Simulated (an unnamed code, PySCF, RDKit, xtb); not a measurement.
# SnSi3H9Cl: which of the isomers drawn lies lowest?, part 2 of 2

Which of a sample of isomers of SnSi3H9Cl is the most stable in the gas at 298.15 K, and what are its properties? One structure proposed beforehand is put among the starts (marked given), to see whether the search confirms or beats it.

xtb, the unnamed code and PySCF; isolated molecules. The steps go on from the part before.

**9. Last filter: a higher level**

Single points at CCSD(T)/def2-SVP + MP2/def2-TZVPP - MP2/def2-SVP on the refined geometries decide the order.

c857a, CCSD(T)/def2-SVP:

File input.yaml:

```yaml
crystal:
  periodic: [false, false, false]
  atoms:
    - {symbol: Cl, position_ang: [1.100914, 2.275819, -1.289330]}
    - {symbol: Si, position_ang: [-2.312907, 0.943208, 0.085026]}
    - {symbol: Si, position_ang: [1.482469, 0.194752, 2.003570]}
    - {symbol: Si, position_ang: [0.621719, -1.569865, -1.841132]}
    - {symbol: Sn, position_ang: [0.174886, 0.361684, -0.203955]}
    - {symbol: H, position_ang: [-2.449721, 2.167276, 0.928782]}
    - {symbol: H, position_ang: [-3.007792, -0.198206, 0.757090]}
    - {symbol: H, position_ang: [-2.934524, 1.178663, -1.251800]}
    - {symbol: H, position_ang: [2.936892, 0.018267, 1.716406]}
    - {symbol: H, position_ang: [1.272951, 1.434546, 2.808549]}
    - {symbol: H, position_ang: [0.986795, -0.984883, 2.778253]}
    - {symbol: H, position_ang: [0.081232, -2.838336, -1.261288]}
    - {symbol: H, position_ang: [2.091410, -1.716257, -2.059142]}
    - {symbol: H, position_ang: [-0.057425, -1.295769, -3.142131]}
basis:
  gaussian:
    orbitals: def2-SVP
correlation:
  method: ccsd_t
  frozen_orbitals: {Cl: 5, Si: 5, Sn: 4, H: 0}
```

The run is started by

```sh
$ dft run input.yaml --threads 2 --pin off --max-ram 6090MiB --events-out events.jsonl --progress --plain --runs-dir runs
```

What it wrote (excerpt; [...] marks lines left out):

```text
Warning: RAYON_NUM_THREADS=2 ignored (pool sized by the plan → 2); use --threads N
Functional definition: HF
  name "HF"
[...]
1469 factors; integrals over basis functions are off by at most 1.2e-3 eV
[...]
mean field -42028.42296724 eV, -1544.5160561579 hartree, gradient 1.5e-6 eV, S^2 0.000000; 0 other end points of the search recorded, 0 dependent functions left out
24 core orbitals not correlated: weight in the atoms' cores, before any rotation towards them, 1.000 or more for the frozen orbitals, at most 0.000 for the correlated occupied ones
reference -42028.42296724 eV, -1544.5160561579 hartree; 21, 21 occupied and 98, 98 virtual orbitals, 1469 factors
second order -14.84293940 eV of doubles, -0.00000000 eV of singles
cycle   1  -16.63113734 eV  change    -1.8e0 eV  update   1.1e-1
[...]
cycle   8  -17.33587424 eV  change   -2.4e-5 eV  update   3.1e-5
perturbative correction -0.46595013 eV, -0.0171233513 hartree
Total energy: -42046.22479160 eV, -1545.1702611367 hartree
```

It took 29 s on 2 threads of Arm Neoverse V2, shared host; peak memory 0.98 GiB.

**10. c857a at MP2/def2-TZVPP**

input.yaml, as its differences from that of step 9:

```diff
@@ -1 +1,3 @@
+basis:
+  gaussian: {orbitals: def2-TZVPP}
 crystal:
@@ -17,7 +19,3 @@
     - {symbol: H, position_ang: [-0.057425, -1.295769, -3.142131]}
-basis:
-  gaussian:
-    orbitals: def2-SVP
-correlation:
-  method: ccsd_t
-  frozen_orbitals: {Cl: 5, Si: 5, Sn: 4, H: 0}
+magnetization: {spin_polarized: false}
+correlation: {method: mp2, frozen_orbitals: {Cl: 5, Si: 5, Sn: 4, H: 0}}
```

The run is started by

```sh
$ dft run input.yaml --threads 2 --pin off --max-ram 6090MiB --events-out events.jsonl --progress --plain --runs-dir runs
```

What it wrote:

```text
Warning: RAYON_NUM_THREADS=2 ignored (pool sized by the plan → 2); use --threads N
[... 2 set-up lines as earlier in the session ...]
  exchange = exact_x
  correlation = 0
2119 factors; integrals over basis functions are off by at most 9.5e-4 eV
mean field evaluation 1: about -42038.2624 eV, gradient 2.2e1 eV
mean field evaluation 2: about -42038.5149 eV, gradient 2.2e1 eV
mean field evaluation 4: about -42041.2750 eV, gradient 3.8e0 eV
mean field evaluation 8: about -42041.3402 eV, gradient 1.9e-1 eV
mean field -42041.34038542 eV, -1544.9907625201 hartree, gradient 8.4e-6 eV, S^2 0.000000; 0 other end points of the search recorded, 0 dependent functions left out
24 core orbitals not correlated: weight in the atoms' cores, before any rotation towards them, 1.000 or more for the frozen orbitals, at most 0.000 for the correlated occupied ones
reference -42041.34038542 eV, -1544.9907625201 hartree; 21, 21 occupied and 299, 299 virtual orbitals, 2119 factors
second order -24.44204749 eV of doubles, -0.00000000 eV of singles
Total energy: -42065.78243291 eV, -1545.8889911980 hartree
```

Wall time 14 s (2 threads of Arm Neoverse V2, shared host); peak memory 1.2 GiB.

**11. c296a at CCSD(T)/def2-SVP**

File input.yaml:

```yaml
basis:
  gaussian:
    orbitals: def2-SVP
crystal:
  periodic: [false, false, false]
  atoms:
    - {symbol: Cl, position_ang: [1.453110, -2.623243, -3.880111]}
    - {symbol: Si, position_ang: [-0.829427, -1.787175, -0.203029]}
    - {symbol: Si, position_ang: [-0.451925, 1.275858, -3.072038]}
    - {symbol: Si, position_ang: [2.540050, -1.474708, -2.518947]}
    - {symbol: Sn, position_ang: [0.771712, -0.091194, -1.276123]}
    - {symbol: H, position_ang: [-1.396383, -2.652525, -1.280495]}
    - {symbol: H, position_ang: [-0.098660, -2.646136, 0.778202]}
    - {symbol: H, position_ang: [-1.947281, -1.088970, 0.502203]}
    - {symbol: H, position_ang: [1.492568, 0.925681, -0.095781]}
    - {symbol: H, position_ang: [0.497851, 2.203424, -3.759208]}
    - {symbol: H, position_ang: [-1.025266, 0.332424, -4.078252]}
    - {symbol: H, position_ang: [-1.559162, 2.076975, -2.466504]}
    - {symbol: H, position_ang: [3.301154, -2.408781, -1.637453]}
    - {symbol: H, position_ang: [3.514775, -0.649771, -3.292366]}
correlation:
  method: ccsd_t
  frozen_orbitals: {Cl: 5, Si: 5, Sn: 4, H: 0}
```

The run is started by

```sh
$ dft run input.yaml --threads 2 --pin off --max-ram 6090MiB --events-out events.jsonl --progress --plain --runs-dir runs
```

What it wrote (excerpt; [...] marks lines left out):

```text
Warning: RAYON_NUM_THREADS=2 ignored (pool sized by the plan → 2); use --threads N
[... 2 set-up lines as earlier in the session ...]
[...]
1467 factors; integrals over basis functions are off by at most 1.2e-3 eV
[...]
mean field -42028.24158047 eV, -1544.5093903169 hartree, gradient 2.4e-6 eV, S^2 0.000000; 0 other end points of the search recorded, 0 dependent functions left out
24 core orbitals not correlated: weight in the atoms' cores, before any rotation towards them, 1.000 or more for the frozen orbitals, at most 0.000 for the correlated occupied ones
reference -42028.24158047 eV, -1544.5093903169 hartree; 21, 21 occupied and 98, 98 virtual orbitals, 1467 factors
second order -14.94799250 eV of doubles, -0.00000000 eV of singles
cycle   1  -16.71955127 eV  change    -1.8e0 eV  update   1.1e-1
[...]
cycle   8  -17.41732534 eV  change   -1.8e-5 eV  update   2.6e-5
perturbative correction -0.46936511 eV, -0.0172488495 hartree
Total energy: -42046.12827092 eV, -1545.1667140669 hartree
```

Run time: 29 s. Hardware: 2 threads of Arm Neoverse V2, shared host; peak memory 0.98 GiB.

**12. Free energies and the winner**

Energies in kcal/mol from c857a; G adds the thermal terms to the CCSD(T)/def2-SVP + MP2/def2-TZVPP - MP2/def2-SVP energy. The columns left of the relaxed level are at the tight-binding geometries.

```tsv
label	SMILES	spin	GFN2-xTB	HF/STO-3G	r2SCAN-D4/def2-SVP	PBE0-D4/def2-SVP	HF/def2-SVP	MP2/def2-SVP	CCSD(T)/def2-SVP + MP2/def2-TZVPP - MP2/def2-SVP	G	share at equilibrium	T1
c857a	[SiH3][Sn]([SiH3])([SiH3])[Cl]	singlet	0.0	0.0	0.0	0.0	0.0	0.0	0.0	0.0	74.3 %	0.011
c296a	[SiH3][SnH]([SiH3])[SiH2]Cl	singlet	-0.2	12.1	6.0	2.0	4.2	1.8	0.8	0.8	17.9 %	0.010
c296b	[SiH3][SnH]([SiH3])[SiH2]Cl	singlet	0.2	12.9	5.9	2.1	4.2	2.0	0.9	1.3	7.8 %	0.010
c960a	[SiH3][SiH2][Sn@H]([SiH3])[Cl]	singlet	10.7	18.8	10.0	4.8	6.2	5.8	6.4	4.9	< 0.1 %	0.011
```

Lowest found: c857a, `[SiH3][Sn]([SiH3])([SiH3])[Cl]`, a singlet. Bond lengths: Cl1–Sn5 2.387 Å, Si2–Sn5 2.571 Å, Si3–Sn5 2.571 Å, Si4–Sn5 2.571 Å, Si2–H6 1.493 Å, Si2–H7 1.496 Å, Si2–H8 1.493 Å, Si3–H9 1.493 Å, Si3–H10 1.493 Å, Si3–H11 1.496 Å, Si4–H12 1.496 Å, Si4–H13 1.493 Å, Si4–H14 1.493 Å. Some angles: Cl1–Sn5–Si2 104.2°, Cl1–Sn5–Si3 104.2°, Cl1–Sn5–Si4 104.2°, Si2–Sn5–Si3 114.2°, Si2–Sn5–Si4 114.2°, Si3–Sn5–Si4 114.2°, Sn5–Si2–H6 109.7°, Sn5–Si2–H7 109.1°, Sn5–Si2–H8 109.7°, Sn5–Si3–H9 109.8°.

```xyz
14

Cl    1.1009    2.2758   -1.2893
Si   -2.3129    0.9432    0.0850
Si    1.4825    0.1948    2.0036
Si    0.6217   -1.5699   -1.8411
Sn    0.1749    0.3617   -0.2040
H    -2.4497    2.1673    0.9288
H    -3.0078   -0.1982    0.7571
H    -2.9345    1.1787   -1.2518
H     2.9369    0.0183    1.7164
H     1.2730    1.4345    2.8085
H     0.9868   -0.9849    2.7783
H     0.0812   -2.8383   -1.2613
H     2.0914   -1.7163   -2.0591
H    -0.0574   -1.2958   -3.1421
```

**13. Density, orbitals and dipole (PBE0/def2-SVPD)**

File input.yaml:

```yaml
crystal:
  periodic: [false, false, false]
  atoms:
    - {symbol: Cl, position_ang: [1.100914, 2.275819, -1.289330]}
    - {symbol: Si, position_ang: [-2.312907, 0.943208, 0.085026]}
    - {symbol: Si, position_ang: [1.482469, 0.194752, 2.003570]}
    - {symbol: Si, position_ang: [0.621719, -1.569865, -1.841132]}
    - {symbol: Sn, position_ang: [0.174886, 0.361684, -0.203955]}
    - {symbol: H, position_ang: [-2.449721, 2.167276, 0.928782]}
    - {symbol: H, position_ang: [-3.007792, -0.198206, 0.757090]}
    - {symbol: H, position_ang: [-2.934524, 1.178663, -1.251800]}
    - {symbol: H, position_ang: [2.936892, 0.018267, 1.716406]}
    - {symbol: H, position_ang: [1.272951, 1.434546, 2.808549]}
    - {symbol: H, position_ang: [0.986795, -0.984883, 2.778253]}
    - {symbol: H, position_ang: [0.081232, -2.838336, -1.261288]}
    - {symbol: H, position_ang: [2.091410, -1.716257, -2.059142]}
    - {symbol: H, position_ang: [-0.057425, -1.295769, -3.142131]}
basis:
  gaussian: {orbitals: def2-SVPD}
total_charge: 0
hamiltonian: {xc: pbe0}
output: {forces: true, orbitals: {seedname: orbitals}}
```

The run is started by

```sh
$ dft run input.yaml --threads 2 --pin off --max-ram 6090MiB --events-out events.jsonl --progress --plain --runs-dir runs
```

What it wrote (excerpt; [...] marks lines left out):

```text
Warning: RAYON_NUM_THREADS=2 ignored (pool sized by the plan → 2); use --threads N
[... 2 set-up lines as earlier in the session ...]
[...]
2072 factors; integrals over basis functions are off by at most 9.8e-4 eV
[...]
mean field -42109.84836851 eV, -1547.5083844624 hartree, gradient 4.3e-5 eV, S^2 0.000000; 0 other end points of the search recorded, 0 dependent functions left out
[...]
reference -42109.84842178 eV, -1547.5083864199 hartree; 45, 45 occupied and 158, 158 virtual orbitals, 2072 factors
Total energy: -42109.84842178 eV, -1547.5083864199 hartree
Atom 0 at     1.100914     2.275819    -1.289330 Å, force     0.082992     0.171488    -0.097310 eV/Å
Atom 1 at    -2.312907     0.943208     0.085026 Å, force    -0.091348     0.050838    -0.001745 eV/Å
Atom 2 at     1.482469     0.194752     2.003570 Å, force     0.066599     0.019598     0.078151 eV/Å
Atom 3 at     0.621719    -1.569865    -1.841132 Å, force     0.031684    -0.054558    -0.083757 eV/Å
Atom 4 at     0.174886     0.361684    -0.203955 Å, force    -0.090071    -0.187303     0.104971 eV/Å
Atom 5 at    -2.449721     2.167276     0.928782 Å, force     0.001342    -0.012199    -0.006695 eV/Å
Atom 6 at    -3.007792    -0.198206     0.757090 Å, force     0.013415     0.005869    -0.005550 eV/Å
Atom 7 at    -2.934524     1.178663    -1.251800 Å, force     0.006453    -0.004012     0.012134 eV/Å
Atom 8 at     2.936892     0.018267     1.716406 Å, force    -0.014183     0.000111     0.001670 eV/Å
Atom 9 at     1.272951     1.434546     2.808549 Å, force     0.000742    -0.012090    -0.007051 eV/Å
Atom 10 at     0.986795    -0.984883     2.778253 Å, force    -0.001109     0.008714    -0.012931 eV/Å
Atom 11 at     0.081232    -2.838336    -1.261288 Å, force     0.002037     0.015567     0.001907 eV/Å
Atom 12 at     2.091410    -1.716257    -2.059142 Å, force    -0.013488     0.000739     0.003470 eV/Å
Atom 13 at    -0.057425    -1.295769    -3.142131 Å, force     0.004935    -0.002762     0.012736 eV/Å
Dipole moment:    -0.237231    -0.490166     0.278102 e Å
```

It took 10 s on 2 threads of Arm Neoverse V2, shared host; peak memory 0.75 GiB.

**14. Electronic excitations (TD-PBE0/def2-SVPD)**

An in-house driver calls PySCF's response routines at TD-PBE0/def2-SVPD; it has no typed input.

What it wrote:

```text
coarse grid: 55832 points
cycle   1  E = -1544.7555579127  dE = -2.066e+01  |g| = 3.142e+00  |ddm| = 1.215e+01
cycle   2  E = -1488.1870418293  dE =  5.657e+01  |g| = 8.553e+00  |ddm| = 1.643e+02
cycle   3  E = -1547.0286826406  dE = -5.884e+01  |g| = 1.333e+00  |ddm| = 1.650e+02
cycle   4  E = -1547.4271703123  dE = -3.985e-01  |g| = 4.729e-01  |ddm| = 3.323e+00
cycle   5  E = -1547.5026445034  dE = -7.547e-02  |g| = 1.634e-01  |ddm| = 9.254e-01
cycle   6  E = -1547.5083643936  dE = -5.720e-03  |g| = 2.400e-02  |ddm| = 3.956e-01
cycle   7  E = -1547.5085468534  dE = -1.825e-04  |g| = 8.789e-03  |ddm| = 5.849e-02
cycle   8  E = -1547.5085661822  dE = -1.933e-05  |g| = 3.324e-03  |ddm| = 1.760e-02
cycle   9  E = -1547.5085695568  dE = -3.375e-06  |g| = 6.017e-04  |ddm| = 6.188e-03
final grid: 109920 points
cycle  10  E = -1547.5084938329  dE = -5.917e-08  |g| = 6.586e-04  |ddm| = 4.602e-03
cycle  11  E = -1547.5084937869  dE =  4.599e-08  |g| = 7.520e-04  |ddm| = 2.840e-03
cycle  12  E = -1547.5084939962  dE = -2.093e-07  |g| = 5.408e-05  |ddm| = 1.456e-03
cycle  13  E = -1547.5084939970  dE = -7.785e-10  |g| = 9.912e-06  |ddm| = 1.175e-04
converged SCF energy = -1547.5084939970

Static polarisability (au): isotropic 156.542, principal 140.166 164.712 164.748

Singlet excitations
state   eV       nm        f      main configurations
  1   4.9578    250.1   0.00252   H->L 0.98
  2   4.9587    250.0   0.00249   H-1->L 0.98
  3   5.8766    211.0   0.12856   H->L+1 0.81
  4   5.8790    210.9   0.12976   H-1->L+1 0.81, H->L+2 0.08
  5   5.9672    207.8   0.00004   H-1->L+3 0.49, H->L+2 0.48
  6   6.0931    203.5   0.00713   H-1->L+2 0.49, H->L+3 0.48
  7   6.2454    198.5   0.03866   H-2->L 0.82
  8   6.2456    198.5   0.03886   H-3->L 0.82

Triplet excitations (Tamm-Dancoff, eV): 4.5081 4.5089 5.0944
```

The roots found:

```tsv
excited state	energy (eV)	strength
1	4.958	0.0025
2	4.959	0.0025
3	5.877	0.1286
4	5.879	0.1298
5	5.967	0.0000
6	6.093	0.0071
7	6.245	0.0387
8	6.246	0.0389
```

**15. The cation at the same geometry (PBE0/def2-SVPD)**

input.yaml, as its differences from that of step 13:

```diff
@@ -18,5 +18,9 @@
 basis:
-  gaussian: {orbitals: def2-SVPD}
-total_charge: 0
-hamiltonian: {xc: pbe0}
-output: {forces: true, orbitals: {seedname: orbitals}}
+  gaussian:
+    orbitals: def2-SVPD
+total_charge: 1
+magnetization:
+  spin_polarized: true
+  initial_magnetization: 1
+hamiltonian:
+  xc: {name: PBE0}
```

The run is started by

```sh
$ dft run input.yaml --threads 2 --pin off --max-ram 6090MiB --events-out events.jsonl --progress --plain --runs-dir runs
```

What it wrote:

```text
Warning: RAYON_NUM_THREADS=2 ignored (pool sized by the plan → 2); use --threads N
[... 2 set-up lines as earlier in the session ...]
  parameter a = 0.25
  parameter kappa = 0.804
  parameter beta = 0.06672455060314922
  exchange = (1 - a)*pbe_x(kappa = kappa, mu = beta*pi^2/3) + a*exact_x
  correlation = pbe_c(beta = beta)
2012 factors; their error is unknown
mean field evaluation 1: about -42098.1494 eV, gradient 1.8e1 eV
mean field evaluation 2: about -42090.6175 eV, gradient 3.7e1 eV
mean field evaluation 4: about -42100.2588 eV, gradient 1.5e0 eV
mean field evaluation 8: about -42100.2732 eV, gradient 4.0e-2 eV
mean field evaluation 16: about -42100.6240 eV, gradient 7.1e-3 eV
mean field evaluation 32: about -42100.6231 eV, gradient 2.7e-1 eV
mean field evaluation 64: about -42100.5085 eV, gradient 3.2e0 eV
mean field -42100.62487858 eV, -1547.1694274592 hartree, gradient 2.6e-6 eV, S^2 0.754869; 6 other end points of the search recorded, 0 dependent functions left out
reference -42100.62492935 eV, -1547.1694293252 hartree; 45, 44 occupied and 158, 159 virtual orbitals, 2012 factors
Total energy: -42100.62492935 eV, -1547.1694293252 hartree
```

Run time: 1.8 min. Hardware: 2 threads of Arm Neoverse V2, shared host; peak memory 1.7 GiB.

Difference from the parent: 9.22 eV.

**16. The anion at the same geometry (PBE0/def2-SVPD)**

input.yaml, as its differences from that of step 15:

```diff
@@ -1 +1,4 @@
+basis:
+  gaussian:
+    orbitals: def2-SVPD
 crystal:
@@ -17,6 +20,3 @@
     - {symbol: H, position_ang: [-0.057425, -1.295769, -3.142131]}
-basis:
-  gaussian:
-    orbitals: def2-SVPD
-total_charge: 1
+total_charge: -1
 magnetization:
@@ -25,2 +25,4 @@
 hamiltonian:
-  xc: {name: PBE0}
+  xc: pbe0
+scf:
+  lower_state_search: "off"
```

The run is started by

```sh
$ dft run input.yaml --threads 2 --pin off --max-ram 6090MiB --events-out events.jsonl --progress --plain --runs-dir runs
```

What it wrote (excerpt; [...] marks lines left out):

```text
Warning: RAYON_NUM_THREADS=2 ignored (pool sized by the plan → 2); use --threads N
[... 2 set-up lines as earlier in the session ...]
[...]
2012 factors; their error is unknown
[...]
mean field -42109.92903407 eV, -1547.5113488671 hartree, gradient 3.5e-6 eV, S^2 0.752633; 0 other end points of the search recorded, 0 dependent functions left out
reference -42109.92908847 eV, -1547.5113508664 hartree; 46, 45 occupied and 157, 158 virtual orbitals, 2012 factors
Total energy: -42109.92908847 eV, -1547.5113508664 hartree
Checks for a lower state left out: stability, starts, cluster_reference, orbital_swaps, neighbouring_geometries, increment
```

It took 12 s on 2 threads of Arm Neoverse V2, shared host; peak memory 0.94 GiB.

Parent less the species with the added electron: 0.08 eV.

**17. The triplet at the same geometry (PBE0/def2-SVPD)**

input.yaml, as its differences from that of step 16:

```diff
@@ -1,4 +1 @@
-basis:
-  gaussian:
-    orbitals: def2-SVPD
 crystal:
@@ -20,9 +17,5 @@
     - {symbol: H, position_ang: [-0.057425, -1.295769, -3.142131]}
-total_charge: -1
-magnetization:
-  spin_polarized: true
-  initial_magnetization: 1
-hamiltonian:
-  xc: pbe0
-scf:
-  lower_state_search: "off"
+basis:
+  gaussian: {orbitals: def2-SVPD}
+magnetization: {spin_polarized: true, initial_magnetization: 2}
+hamiltonian: {xc: {name: PBE0}}
```

The run is started by

```sh
$ dft run input.yaml --threads 2 --pin off --max-ram 6090MiB --events-out events.jsonl --progress --plain --runs-dir runs
```

What it wrote (excerpt; [...] marks lines left out):

```text
Warning: RAYON_NUM_THREADS=2 ignored (pool sized by the plan → 2); use --threads N
[... 2 set-up lines as earlier in the session ...]
[...]
2012 factors; their error is unknown
[...]
mean field -42105.28354541 eV, -1547.3406303074 hartree, gradient 2.5e-6 eV, S^2 2.005015; 14 other end points of the search recorded, 0 dependent functions left out
reference -42105.28359756 eV, -1547.3406322242 hartree; 46, 44 occupied and 157, 159 virtual orbitals, 2012 factors
Total energy: -42105.28359756 eV, -1547.3406322242 hartree
```

Run time: 2.5 min. Hardware: 2 threads of Arm Neoverse V2, shared host; peak memory 1.7 GiB.

It lies 4.56 eV above the singlet.

**18. Summary of results**

What follows sums up all 2 parts.

```
                                           quantity                                                                                                                   value
                             lowest structure found                                                                                 [SiH3][Sn]([SiH3])([SiH3])[Cl], singlet
                                      next finalist                                                          [SiH3][SnH]([SiH3])[SiH2]Cl, singlet, 0.8 kcal/mol higher in G
          share at equilibrium, among the finalists                                                                                                                  74.3 %
                                             funnel  36 starts, 34 minima at GFN2-xTB from these starts (36 with those found later), 12 screening runs, 4 relaxed, 4 ranked
                     dipole moment (PBE0/def2-SVPD)                                                                                                                  2.94 D
                       HOMO energy (PBE0/def2-SVPD)                                                                                                                -7.64 eV
                       LUMO energy (PBE0/def2-SVPD)                                                                                                                -1.47 eV
                     HOMO–LUMO gap (PBE0/def2-SVPD)                                                                                                                 6.17 eV
              lowest excitation (TD-PBE0/def2-SVPD)                                                                                                     4.96 eV (f = 0.003)
lowest triplet excitation, same level, Tamm-Dancoff                                                                                                                 4.51 eV
                         vertical ionisation energy                                                                                                                 9.22 eV
                         vertical electron affinity                                                                                                                 0.08 eV
                      vertical triplet less singlet                                                                                                                +4.56 eV
```

In words: `[SiH3][Sn]([SiH3])([SiH3])[Cl]` comes out lowest. Its margin of 0.8 kcal/mol is inside the likely error of CCSD(T)/def2-SVP + MP2/def2-TZVPP - MP2/def2-SVP with harmonic terms (about 1.5 kcal/mol), so the order of the first two is not settled. With 18 minima in the window unscreened, the next finalist need not be the second lowest, and margin and share hold for the finalists alone. HF/STO-3G, r2SCAN-D4/def2-SVP, PBE0-D4/def2-SVP, HF/def2-SVP and MP2/def2-SVP already put its bonding pattern lowest among the structures in one piece; GFN2-xTB favours the singlet [SiH3][SnH]([SiH3])[SiH2]Cl. Spin-orbit coupling, which matters for elements this heavy, is left out. 18 minima inside the window were never screened. The structure proposed beforehand is the winner. The search is not exhaustive (a finite list of starts, one conformer a finalist), so a lower isomer can't be ruled out.
